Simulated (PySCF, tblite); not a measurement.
# C4H12GeOSe: geometry, infrared bands and NMR shifts

What infrared bands and NMR shifts should C4H12GeOSe (`CCC[Se][GeH2][O]C`) show?

The runs use tblite 0.8.0 and PySCF 2.14.0, with density-fitted response routines of our own; the level of theory stands in each step. All values are computed, except where a source is named. Atoms are numbered from 0 throughout.

## 1. The starting structure

19 atoms, charge 0, multiplicity 1; geometry from: force field or distance geometry start.

Bonds of the start (Å): C0–C1 1.49, C1–C2 1.53, C2–Se3 1.92, Se3–Ge4 2.33, Ge4–O5 1.79, O5–C6 1.40, C0–H7 1.12, C0–H8 1.12, C0–H9 1.10, C1–H10 1.11, C1–H11 1.11, C2–H12 1.11, C2–H13 1.12, Ge4–H14 1.57, Ge4–H15 1.54, C6–H16 1.12, C6–H17 1.09, C6–H18 1.12.

## 2. Geometry optimisation with GFN2-xTB

Job settings and geometry (Å):

```
{"job": {"kind": "relax", "xc": "GFN2-xTB", "basis": "xTB"}, "charge": 0, "multiplicity": 1}
C     -3.464900     0.107100     0.197200
C     -2.578200    -0.850000    -0.516800
C     -1.351400    -0.083800    -1.030000
Se    -0.384900     0.770900     0.397100
Ge     1.802500     0.004500     0.659600
O      2.839100     0.321500    -0.762800
C      4.127700     0.544600    -0.262100
H     -3.206500     1.148900    -0.134100
H     -3.202700     0.084700     1.283700
H     -4.547900    -0.065800     0.105200
H     -3.146700    -1.320300    -1.348500
H     -2.273500    -1.667100     0.162700
H     -0.707800    -0.764000    -1.626500
H     -1.771700     0.715500    -1.687600
H      2.453100     0.814300     1.836400
H      1.918000    -1.482500     1.047800
H      4.214000     0.089000     0.761300
H      4.378100     1.606400    -0.182100
H      4.893800     0.035600    -0.892900
```

The run is started by

```sh
$ OMP_NUM_THREADS=1 python probes_run.py task.json out
```

The driver reads the jobs from task.json and runs them one after another.

Log:

```text
step      E/eV     max force
  0    -649.16688    2.219
  1    -649.35030    0.914
  2    -649.41044    0.481
  3    -649.44879    0.512
  4    -649.48111    0.650
  5    -649.51112    0.672
  6    -649.53942    0.434
  7    -649.55953    0.356
  8    -649.57428    0.316
  9    -649.58967    0.391
 10    -649.60733    0.354
 11    -649.62417    0.285
 12    -649.63867    0.279
 13    -649.65244    0.287
 14    -649.66583    0.314
 15    -649.67573    0.213
 16    -649.68228    0.211
 17    -649.68796    0.194
 18    -649.69443    0.201
 19    -649.70168    0.194
 20    -649.70853    0.165
 21    -649.71450    0.194
 22    -649.72059    0.204
 23    -649.72638    0.188
 24    -649.73121    0.154
 25    -649.73590    0.156
 26    -649.74128    0.165
 27    -649.74714    0.160
 28    -649.75267    0.153
 29    -649.75735    0.130
 30    -649.76189    0.155
 31    -649.76740    0.182
 32    -649.77328    0.189
 33    -649.77813    0.162
 34    -649.78209    0.143
 35    -649.78604    0.148
 36    -649.79043    0.191
 37    -649.79629    0.275
 38    -649.80464    0.304
 39    -649.81671    0.257
 40    -649.82416    0.201
 41    -649.83069    0.203
 42    -649.83442    0.161
 43    -649.83738    0.135
 44    -649.84012    0.180
 45    -649.84262    0.098
 46    -649.84517    0.114
 47    -649.84620    0.109
 48    -649.84877    0.088
 49    -649.85060    0.085
 50    -649.85240    0.088
 51    -649.85427    0.127
 52    -649.85675    0.136
 53    -649.85969    0.206
 54    -649.86328    0.163
 55    -649.86896    0.124
 56    -649.87228    0.125
 57    -649.87510    0.133
 58    -649.87860    0.147
 59    -649.88152    0.125
 60    -649.88448    0.131
 61    -649.88724    0.109
 62    -649.88985    0.135
 63    -649.89209    0.126
 64    -649.89431    0.091
 65    -649.89635    0.081
 66    -649.89729    0.068
 67    -649.89862    0.098
 68    -649.89975    0.096
 69    -649.90100    0.088
 70    -649.90216    0.084
 71    -649.90321    0.078
 72    -649.90406    0.066
 73    -649.90475    0.048
 74    -649.90529    0.045
 75    -649.90575    0.051
 76    -649.90614    0.044
 77    -649.90648    0.047
 78    -649.90671    0.033
 79    -649.90685    0.026
 80    -649.90696    0.026
 81    -649.90708    0.032
 82    -649.90722    0.038
 83    -649.90738    0.030
 84    -649.90757    0.037
 85    -649.90778    0.032
 86    -649.90802    0.031
 87    -649.90825    0.034
 88    -649.90846    0.037
 89    -649.90866    0.040
 90    -649.90891    0.040
 91    -649.90928    0.048
 92    -649.90984    0.063
 93    -649.91055    0.082
 94    -649.91136    0.071
 95    -649.91218    0.062
 96    -649.91296    0.070
 97    -649.91374    0.068
 98    -649.91428    0.065
 99    -649.91453    0.086
100    -649.91502    0.038
101    -649.91525    0.034
102    -649.91555    0.035
103    -649.91586    0.053
104    -649.91621    0.044
105    -649.91651    0.041
106    -649.91680    0.041
107    -649.91716    0.043
108    -649.91762    0.061
109    -649.91825    0.065
110    -649.91889    0.063
111    -649.91956    0.078
112    -649.92026    0.073
113    -649.92112    0.061
114    -649.92180    0.077
115    -649.92267    0.079
116    -649.92354    0.064
117    -649.92459    0.068
118    -649.92544    0.069
119    -649.92636    0.071
120    -649.92712    0.071
121    -649.92756    0.047
122    -649.92806    0.095
123    -649.92842    0.056
124    -649.92881    0.033
125    -649.92902    0.030
126    -649.92919    0.031
127    -649.92930    0.030
128    -649.92942    0.025
129    -649.92952    0.026
130    -649.92966    0.026
131    -649.92983    0.031
132    -649.93004    0.029
133    -649.93025    0.050
134    -649.93042    0.041
135    -649.93058    0.031
136    -649.93076    0.026
137    -649.93094    0.024
138    -649.93110    0.028
139    -649.93126    0.027
140    -649.93139    0.032
141    -649.93157    0.032
142    -649.93177    0.036
143    -649.93208    0.034
144    -649.93218    0.029
145    -649.93228    0.017
146    -649.93233    0.017
147    -649.93237    0.017
148    -649.93242    0.017
149    -649.93250    0.020
150    -649.93258    0.020
151    -649.93267    0.025
152    -649.93279    0.029
153    -649.93298    0.031
154    -649.93298    0.055
155    -649.93345    0.061
156    -649.93371    0.049
157    -649.93429    0.031
158    -649.93451    0.050
159    -649.93496    0.072
160    -649.93596    0.085
161    -649.93693    0.107
162    -649.93823    0.124
163    -649.93983    0.101
164    -649.93802    0.213
165    -649.94127    0.131
166    -649.94091    0.149
167    -649.94321    0.084
168    -649.94401    0.114
169    -649.94538    0.084
170    -649.94790    0.054
171    -649.94907    0.106
172    -649.95008    0.072
173    -649.95104    0.058
174    -649.95222    0.065
175    -649.95280    0.064
176    -649.95405    0.068
177    -649.95459    0.071
178    -649.95517    0.068
179    -649.95576    0.045
180    -649.95634    0.049
181    -649.95684    0.035
182    -649.95720    0.039
183    -649.95790    0.039
184    -649.95848    0.050
185    -649.95913    0.089
186    -649.95957    0.095
187    -649.96052    0.078
188    -649.96224    0.059
189    -649.96401    0.069
190    -649.96517    0.083
191    -649.96626    0.073
192    -649.96755    0.081
193    -649.96899    0.094
194    -649.96992    0.090
195    -649.97126    0.076
196    -649.97225    0.065
197    -649.97293    0.097
198    -649.97390    0.078
199    -649.97488    0.137
200    -649.97543    0.110
201    -649.97700    0.055
202    -649.97767    0.104
203    -649.97842    0.090
204    -649.97919    0.092
205    -649.97970    0.056
206    -649.98020    0.083
207    -649.98068    0.042
208    -649.98110    0.030
209    -649.98137    0.035
210    -649.98184    0.038
211    -649.98222    0.044
212    -649.98258    0.054
213    -649.98285    0.043
214    -649.98307    0.049
215    -649.98334    0.043
216    -649.98365    0.036
217    -649.98387    0.041
218    -649.98410    0.041
219    -649.98444    0.052
220    -649.98489    0.050
221    -649.98542    0.044
222    -649.98554    0.090
223    -649.98636    0.046
224    -649.98681    0.049
225    -649.98759    0.055
226    -649.98805    0.046
227    -649.98843    0.045
228    -649.98934    0.103
229    -649.98999    0.074
230    -649.99054    0.053
231    -649.99183    0.084
232    -649.99239    0.064
233    -649.99291    0.067
234    -649.99427    0.048
235    -649.99461    0.048
236    -649.99505    0.051
237    -649.99560    0.040
238    -649.99588    0.036
239    -649.99626    0.040
240    -649.99658    0.038
241    -649.99681    0.032
242    -649.99699    0.038
243    -649.99714    0.033
244    -649.99728    0.032
245    -649.99741    0.027
246    -649.99754    0.030
247    -649.99769    0.027
248    -649.99789    0.026
249    -649.99813    0.030
250    -649.99840    0.030
251    -649.99862    0.027
252    -649.99880    0.022
253    -649.99898    0.022
254    -649.99918    0.034
255    -649.99940    0.030
256    -649.99957    0.021
257    -649.99968    0.028
258    -649.99977    0.027
259    -649.99986    0.025
260    -650.00000    0.025
261    -650.00008    0.023
262    -650.00019    0.021
263    -650.00028    0.024
264    -650.00041    0.032
265    -650.00060    0.033
266    -650.00087    0.039
267    -650.00120    0.041
268    -650.00155    0.034
269    -650.00183    0.039
270    -650.00203    0.030
271    -650.00220    0.023
272    -650.00234    0.023
273    -650.00246    0.031
274    -650.00256    0.031
275    -650.00266    0.025
276    -650.00275    0.023
277    -650.00283    0.017
278    -650.00288    0.015
279    -650.00291    0.012
280    -650.00293    0.010
281    -650.00295    0.011
282    -650.00296    0.011
283    -650.00298    0.009
```

Along the way: (not every step is listed)

```
step  energy from step 0 (eV)  largest force (eV/Å)
   0                   0.0000                2.2194
   1                  -0.1834                0.9143
   2                  -0.2436                0.4809
   3                  -0.2819                0.5124
   4                  -0.3142                0.6504
   5                  -0.3442                0.6722
   6                  -0.3725                0.4343
   7                  -0.3927                0.3556
   8                  -0.4074                0.3160
  35                  -0.6192                0.1481
  62                  -0.7230                0.1353
  89                  -0.7418                0.0395
 116                  -0.7567                0.0644
 143                  -0.7652                0.0344
 170                  -0.7810                0.0541
 197                  -0.8061                0.0975
 224                  -0.8199                0.0491
 251                  -0.8317                0.0269
 278                  -0.8360                0.0150
 279                  -0.8360                0.0122
 280                  -0.8361                0.0104
 281                  -0.8361                0.0107
 282                  -0.8361                0.0106
 283                  -0.8361                0.0087
```

Close pairs (by a distance rule), those that changed most:

```
   bond  before (Å)  after (Å)  change (Å)
 C2–Se3       1.924      1.988      +0.064
Ge4–H14       1.570      1.521      -0.049
  C0–H7       1.123      1.088      -0.035
  C0–C1       1.487      1.521      +0.034
 C6–H16       1.124      1.092      -0.031
  C0–H8       1.118      1.089      -0.029
 C2–H13       1.117      1.091      -0.026
Se3–Ge4       2.333      2.308      -0.024
```

The end geometry stands in the next job.

## 3. Infrared spectrum with GFN2-xTB

Job settings and geometry (Å):

```
{"job": {"kind": "ir", "xc": "GFN2-xTB", "basis": "xTB"}, "charge": 0, "multiplicity": 1}
C     -2.891915    -0.656752    -0.025947
C     -1.556020    -0.507409    -0.738085
C     -1.112550     0.939099    -0.853210
Se    -0.677269     1.780280     0.894151
Ge     1.275680     0.627320     1.324591
O      2.024180     0.432539    -0.271454
C      3.209951    -0.291842    -0.501275
H     -3.677710    -0.149136    -0.581154
H     -2.836800    -0.217206     0.968825
H     -3.159476    -1.705734     0.073080
H     -1.631894    -0.915579    -1.750209
H     -0.786976    -1.079274    -0.208524
H     -0.210880     1.028189    -1.457843
H     -1.901119     1.561150    -1.279310
H      2.224207     1.389224     2.237469
H      1.131295    -0.780748     1.911110
H      4.071577     0.200369    -0.044386
H      3.354242    -0.335865    -1.581846
H      3.141674    -1.309374    -0.108281
```

Log:

```text
mode    cm-1     km/mol
  1      31.2      0.11
  2      38.3      1.10
  3      70.2      5.03
  4      85.8      1.75
  5      97.4      0.15
  6     109.8      0.34
  7     145.1      0.15
  8     195.4      0.36
  9     217.5      2.62
 10     276.6      6.05
 11     283.6      6.20
 12     395.0      5.73
 13     413.9     47.80
 14     468.4    144.24
 15     527.6      6.97
 16     574.8     32.98
 17     665.3    433.57
 18     790.6     31.77
 19     817.9    316.78
 20     843.9     25.84
 21     933.2      5.98
 22    1031.0      0.90
 23    1054.5    156.60
 24    1057.2      2.45
 25    1113.6      0.87
 26    1134.4      2.85
 27    1141.3     11.89
 28    1190.2      0.43
 29    1217.8     21.45
 30    1253.6     17.70
 31    1334.7      1.61
 32    1412.2      7.08
 33    1417.1      5.28
 34    1420.5      1.12
 35    1474.9      2.20
 36    1481.5      4.99
 37    1488.4      1.72
 38    1492.7      3.09
 39    1496.9      3.27
 40    1736.7    332.93
 41    1828.7    502.97
 42    2934.6     40.08
 43    2935.3     41.10
 44    2949.5     38.83
 45    2955.5     24.92
 46    2971.4     19.47
 47    2979.3     36.05
 48    2986.4      7.73
 49    3020.8     39.62
 50    3035.2     29.00
 51    3043.1     29.85
```

Which atoms move in the most intense modes:

```
cm⁻¹  km/mol               atoms
 414    47.8  H15 41 %, H14 41 %
 468   144.2   O5 61 %, Ge4 24 %
 665   433.6  H15 53 %, H14 36 %
 818   316.8  H15 47 %, H14 45 %
1054   156.6    O5 49 %, C6 46 %
1737   332.9            H15 90 %
1829   503.0            H14 90 %
2935    41.1  H18 69 %, H16 19 %
```

## 4. Nuclear shieldings: PBE0/pcSseg-1

The job, as its differences from that of step 3:

```diff
@@ -1,2 +1,2 @@
-{"job": {"kind": "ir", "xc": "GFN2-xTB", "basis": "xTB"}, "charge": 0, "multiplicity": 1}
+{"job": {"kind": "nmr", "xc": "PBE0", "basis": "pcSseg-1"}, "charge": 0, "multiplicity": 1}
 C     -2.891915    -0.656752    -0.025947
```

With the program's defaults for keys left out, this is: GIAO PBE0/pcSseg-1 NMR shielding, non-relativistic, gas phase.

Log:

```text
coarse grid: 70312 points
cycle   1  E = -4711.9745073294  dE = -1.120e+00  |g| = 1.292e+00  |ddm| = 3.961e+00
cycle   2  E = -4711.7122791184  dE =  2.622e-01  |g| = 1.642e+00  |ddm| = 1.815e+00
cycle   3  E = -4712.1038613547  dE = -3.916e-01  |g| = 3.829e-01  |ddm| = 1.455e+00
cycle   4  E = -4712.1291603716  dE = -2.530e-02  |g| = 9.569e-02  |ddm| = 2.980e-01
cycle   5  E = -4712.1302399953  dE = -1.080e-03  |g| = 2.585e-02  |ddm| = 8.014e-02
cycle   6  E = -4712.1303353308  dE = -9.534e-05  |g| = 4.973e-03  |ddm| = 2.346e-02
cycle   7  E = -4712.1303389049  dE = -3.574e-06  |g| = 1.405e-03  |ddm| = 5.977e-03
final grid: 146616 points
cycle   8  E = -4712.1303155955  dE =  2.237e-07  |g| = 1.878e-03  |ddm| = 4.463e-03
cycle   9  E = -4712.1303148519  dE =  7.436e-07  |g| = 2.617e-03  |ddm| = 4.549e-03
cycle  10  E = -4712.1303164906  dE = -1.639e-06  |g| = 1.896e-04  |ddm| = 2.491e-03
cycle  11  E = -4712.1303164985  dE = -7.876e-09  |g| = 3.710e-05  |ddm| = 2.232e-04
cycle  12  E = -4712.1303164987  dE = -1.928e-10  |g| = 9.132e-06  |ddm| = 2.930e-05
converged SCF energy = -4712.1303164987

GIAO shielding tensors (ppm)
atom      isotropic    diamagn.    paramagn.     s11        s22        s33       span
  0 C      172.090     247.111     -75.020    158.067    170.791    187.413     29.346
  1 C      158.075     248.670     -90.595    149.546    153.795    170.883     21.337
  2 C      151.112     250.179     -99.066    125.351    157.925    170.061     44.710
  3 Se    1948.176    3001.431   -1053.255   1624.540   1791.844   2428.143    803.604
  4 Ge    1311.949    2756.565   -1444.616   1155.660   1282.478   1497.711    342.051
  5 O      341.594     405.123     -63.529    311.154    337.291    376.337     65.183
  6 C      129.068     239.840    -110.771     99.427    101.268    186.510     87.083
  7 H       31.088      28.837       2.251     26.766     28.170     38.326     11.560
  8 H       29.730      30.393      -0.663     23.766     32.429     32.996      9.230
  9 H       30.593      28.652       1.942     25.787     27.513     38.480     12.693
 10 H       29.892      31.540      -1.648     24.145     28.100     37.431     13.286
 11 H       30.266      33.925      -3.659     24.188     32.139     34.471     10.283
 12 H       27.893      32.799      -4.906     21.202     27.791     34.685     13.483
 13 H       29.709      31.909      -2.200     23.217     28.008     37.903     14.686
 14 H       26.142      28.451      -2.308     19.633     20.501     38.293     18.660
 15 H       25.840      29.767      -3.927     19.370     21.380     36.771     17.400
 16 H       27.956      26.623       1.333     23.243     24.830     35.794     12.551
 17 H       27.551      28.267      -0.716     22.761     24.781     35.112     12.351
 18 H       28.101      28.846      -0.745     23.594     25.153     35.557     11.962
```

Wall time 1.9 min (1 thread of Arm Neoverse N1, shared host); peak memory 1 GiB.

Shifts follow as δ = σ(reference) − σ, with reference shieldings (ppm) from runs at the same level and on the same kind of geometry: ¹H TMS 31.72, ¹³C TMS 186.9, ¹⁷O H2O 336.1, ⁷⁷Se Me2Se 1758, ⁷³Ge GeMe4 1331. The references are single molecules in the gas phase, so shifts against H2O, NH3, PH3, H3PO4 or CFCl3 are not on the usual liquid scales and can be off by tens of ppm. Atoms listed in one row are averaged.

```
        atoms                              environment  σ (ppm)  δ (ppm)
           C6                methyl carbon bonded to O    129.1     57.9
           C2                     sp3 CH2 bonded to Se    151.1     35.8
           C1                                  sp3 CH2    158.1     28.9
           C0                            methyl carbon    172.1     14.8
     H14, H15  hydrogen on a germanium bonded to O, Se    25.99     5.73
H16, H17, H18  hydrogen on a methyl carbon bonded to O    27.87     3.85
     H12, H13      hydrogen on an sp3 CH2 bonded to Se    28.80     2.92
     H10, H11                   hydrogen on an sp3 CH2    30.08     1.64
   H7, H8, H9              hydrogen on a methyl carbon    30.47     1.25
          Se3                 selenium bonded to C, Ge     1948     -190
          Ge4           germanium bonded to O, Se, 2 H     1312       19
           O5                   oxygen bonded to C, Ge    341.6     -5.5
```

The run also stored atomic charges by several schemes (e):

```
atoms  Mulliken    IAO  Hirshfeld  ESP fit
   C0     -0.28  -0.42      -0.12    -0.32
   C1     -0.26  -0.24      -0.07     0.20
   C2     -0.28  -0.34      -0.07    -0.35
  Se3     -0.33  -0.10      -0.04    -0.18
  Ge4      0.68   0.73       0.36     0.30
   O5     -0.74  -0.62      -0.24    -0.31
   C6      0.00  -0.20      -0.05    -0.17
```

Mayer bond orders: C0–C1 1.05, C1–C2 1.01, C2–Se3 1.00, Se3–Ge4 1.01, Ge4–O5 0.78, O5–C6 0.92.

Orbitals, density, ELF and potential are computed afterwards from the orbital file.

Frontier orbitals at PBE0/pcSseg-1, with the share of their density that lies nearest to each atom:

```
orbital  energy (eV)                      lies on
   HOMO        -6.57                     Se3 78 %
   LUMO        -0.13  Se3 22 %; Ge4 17 %; C2 14 %
```

ELF in a plane through or near 6 of the atoms.

Values, 10 rows by 14 columns:
```
0.00 0.00 0.00 0.00 0.00 0.00 0.00 0.00 0.00 0.00 0.00 0.00 0.00 0.00
0.00 0.00 0.00 0.00 0.17 0.08 0.00 0.01 0.00 0.00 0.00 0.00 0.00 0.00
0.00 0.00 0.00 0.67 1.00 0.82 0.11 0.47 0.67 0.06 0.00 0.00 0.00 0.00
0.00 0.00 0.00 0.16 0.89 0.45 0.16 0.73 0.72 0.09 0.80 0.02 0.00 0.00
0.00 0.00 0.56 0.18 0.18 0.18 0.20 0.25 0.06 0.32 0.63 0.43 0.01 0.00
0.00 0.06 1.00 0.99 0.74 0.84 0.16 0.08 0.66 0.76 0.91 1.00 0.12 0.00
0.00 0.00 0.10 0.76 0.86 0.17 0.02 0.03 0.82 0.92 0.03 0.21 0.00 0.00
0.00 0.00 0.05 0.98 0.99 0.01 0.00 0.01 0.92 0.98 0.02 0.00 0.00 0.00
0.00 0.00 0.00 0.01 0.02 0.00 0.00 0.00 0.00 0.00 0.00 0.00 0.00 0.00
0.00 0.00 0.00 0.00 0.00 0.00 0.00 0.00 0.00 0.00 0.00 0.00 0.00 0.00
```
The map spans 13.3 Å across and 10.1 Å up, centred on the molecule. Atoms in the plane (x, y in Å): C1 (1.6, -0.6), Ge4 (-1.4, 1.4), C6 (-3.1, -0.8), H7 (3.7, -0.1), H16 (-4.1, -0.3), H17 (-3.2, -1.8).

On the surface of density 0.002 e/bohr³ the electrostatic potential runs from -1.18 V near O5 to 1.05 V near H14.

## 5. Summary of results

| quantity | value |
| --- | --- |
| strongest single infrared mode (GFN2-xTB) | 1829 cm⁻¹, 503 km/mol |
| zero-point energy (GFN2-xTB) | 92.3 kcal/mol |
| ¹³C shifts against TMS (PBE0/pcSseg-1) | 57.9, 35.8, 28.9, 14.8 ppm |
| ¹H shifts against TMS (PBE0/pcSseg-1, means over atoms taken as alike) | 5.73, 3.85, 2.92, 1.64, 1.25 ppm |
| ⁷⁷Se shifts against Me2Se (PBE0/pcSseg-1) | -190 ppm |
| ⁷³Ge shifts against GeMe4 (PBE0/pcSseg-1) | 19 ppm |
| ¹⁷O shifts against H2O (PBE0/pcSseg-1) | -5.5 ppm |
| surface potential, least and greatest | -1.18 V and 1.05 V |

What this shows: Over 283 steps the energy fell by 0.836 eV; of the close pairs, C2–Se3 changed most, 1.924 to 1.988 Å. No mode is imaginary among the 51: a minimum at this level. The strongest single mode, at 1829 cm⁻¹, moves mainly H14. GFN2-xTB is a fitted tight-binding method: band positions and strengths are rough. Its intensities can rank the bands wrongly. At PBE0/pcSseg-1: Shielding is most anisotropic at Se3 (span 804 ppm, paramagnetic term -1053 ppm). Spin-orbit coupling is left out, which matters for shieldings and couplings at and beside the heavy atoms.
